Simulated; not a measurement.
# Lu⁺ in [Xe] 4f14 6s1 6p1: an all-electron calculation

What are the levels of the lutetium ion Lu+, how large are its shells, and how does its energy divide?

Method: non-relativistic Kohn-Sham, exchange-only r2SCAN, spin-polarised, spherical densities, point nucleus; open shells are filled with parallel spins first. Code: a radial shooting solver on a logarithmic mesh, Libxc functionals.

### Step 1. The atom as given

| Item | Value |
| --- | --- |
| element | lutetium (Z = 71) |
| charge | +1 |
| electrons | 70 |
| configuration | [Xe] 4f14 6s1 6p1 |

Outer shells as boxes (Hund's rule):

Lu⁺
```
[Xe] core
4f [↑↓][↑↓][↑↓][↑↓][↑↓][↑↓][↑↓]
6s [↑ ]
6p [↑ ][  ][  ]
```

In the logs a row gives level, spin channel, occupation and eigenvalue; Etot, Ekin, Encl (electron-nucleus), Eh (Hartree) and Exc are energies, all in hartree; err is the last residual, it the number of iterations.

### Step 2. The calculation

The run's settings:

```text
Z 71
configuration [Xe] 4f14 6s1 6p1
relativity non-relativistic
functional r2scan,
spin polarised
nucleus point
```

Standard output:

```text
1s      1   1.0000       -2151.72057039
2s      1   1.0000        -351.29625534
2p      1   3.0000        -335.86204181
3s      1   1.0000         -79.46138017
3p      1   3.0000         -72.39053958
3d      1   5.0000         -59.24459021
4s      1   1.0000         -15.80798714
4p      1   3.0000         -12.87974401
4d      1   5.0000          -7.59533010
4f      1   7.0000          -0.89925519
5s      1   1.0000          -2.27423814
5p      1   3.0000          -1.48050443
6s      1   1.0000          -0.41243542
6p      1   1.0000          -0.27351741
1s      2   1.0000       -2151.71985333
2s      2   1.0000        -351.29602513
2p      2   3.0000        -335.86157708
3s      2   1.0000         -79.46154696
3p      2   3.0000         -72.39052568
3d      2   5.0000         -59.24441689
4s      2   1.0000         -15.80743711
4p      2   3.0000         -12.87907639
4d      2   5.0000          -7.59436097
4f      2   7.0000          -0.89647838
5s      2   1.0000          -2.27095472
5p      2   3.0000          -1.47609440
6s      2   0.0000          -0.26121160
6p      2   0.0000          -0.14034244
Etot -13851.478807053169
Ekin 13851.478867059463
Encl -32968.23307491592
Eh 5547.625328864242
Exc -282.34992806095136
err 2.2065318183147964e-06
it 14
```

### Step 3. Radial structure

From the orbitals of this run (lengths in bohr):

```tsv
level	occupation	energy (eV)	<r>	outermost maximum (interpolated)	90 % within	nodes
1s up	1	-58551	0.02135	0.0142	0.0379	0
1s down	1	-58551	0.02135	0.0142	0.0379	0
2s up	1	-9559.3	0.09035	0.0772	0.139	1
2s down	1	-9559.3	0.09035	0.0772	0.139	1
2p up	3	-9139.3	0.07650	0.0600	0.124	0
2p down	3	-9139.3	0.07650	0.0600	0.124	0
3s down	1	-2162.3	0.2302	0.213	0.336	2
3s up	1	-2162.3	0.2302	0.213	0.336	2
3p up	3	-1969.8	0.2203	0.201	0.328	1
3p down	3	-1969.8	0.2203	0.201	0.328	1
3d up	5	-1612.1	0.1939	0.159	0.300	0
3d down	5	-1612.1	0.1939	0.159	0.300	0
4s up	1	-430.16	0.5168	0.481	0.741	3
4s down	1	-430.14	0.5168	0.481	0.741	3
4p up	3	-350.48	0.5265	0.484	0.764	2
4p down	3	-350.46	0.5265	0.484	0.764	2
4d up	5	-206.68	0.5504	0.484	0.825	1
4d down	5	-206.65	0.5503	0.484	0.825	1
5s up	1	-61.885	1.277	1.14	1.84	4
5s down	1	-61.796	1.278	1.14	1.84	4
5p up	3	-40.287	1.430	1.24	2.09	3
5p down	3	-40.167	1.423	1.24	2.08	3
4f up	7	-24.470	0.6905	0.463	1.17	0
4f down	7	-24.394	0.6882	0.463	1.17	0
6s up	1	-11.223	3.599	3.20	5.16	5
6p up	1	-7.443	4.164	3.72	5.97	4
```

The radial density on a logarithmic grid:

```tsv
r (bohr)	4πr²ρ (e/bohr)
0.000831	1.974
0.00132	4.656
0.00212	10.69
0.00337	22.64
0.00540	43.66
0.00860	70.63
0.0138	89.82
0.0219	86.13
0.0351	87.48
0.0559	120.5
0.0896	110.4
0.142	106.9
0.228	90.61
0.363	59.83
0.582	55.46
0.926	18.46
1.49	8.011
2.36	1.365
3.79	0.6724
6.02	0.1399
```

Radial Coulomb (F) and exchange (G) integrals, eV:

```tsv
integral	shells	value
F0	6p, 6p	5.888
F2	6p, 6p	3.268
F0	6p, 6s	6.282
G1	6p, 6s	4.228
F0	6p, 4f	7.723
F2	6p, 4f	0.764
G2	6p, 4f	0.197
G4	6p, 4f	0.176
F0	6p, 5p	7.408
F2	6p, 5p	1.630
```

X-ray form factor f at sin θ/λ (1/Å): 0.05: 68.85, 0.15: 63.06, 0.25: 56.47, 0.4: 46.67, 0.6: 36.48, 1: 23.48, 1.5: 16.26.

### Step 4. Summary of results

```
                        quantity                   value
                    total energy     -13851.4788 hartree
exchange-correlation share of it                  2.04 %
                            −T/E                  1.0000
          highest occupied level        6p up, -7.443 eV
    most extended occupied level  6p up, <r> = 4.16 bohr
 radius at density 0.001 e/bohr³               5.08 bohr
    maxima of the radial density                       4
```

6 principal shells are occupied and 4 maxima appear in the radial density; where shells overlap, one shows as a shoulder or not at all. The ratio −T/E is 1.0000; for a non-relativistic Coulomb system it is 1 up to the kinetic part of correlation. This is not the tabulated ground configuration, so its levels and sizes aren't those of the ground state, and no measured value stands beside it.

Time and hardware: the run behind this took 0.33 s (wall time) on one thread (processor not recorded).
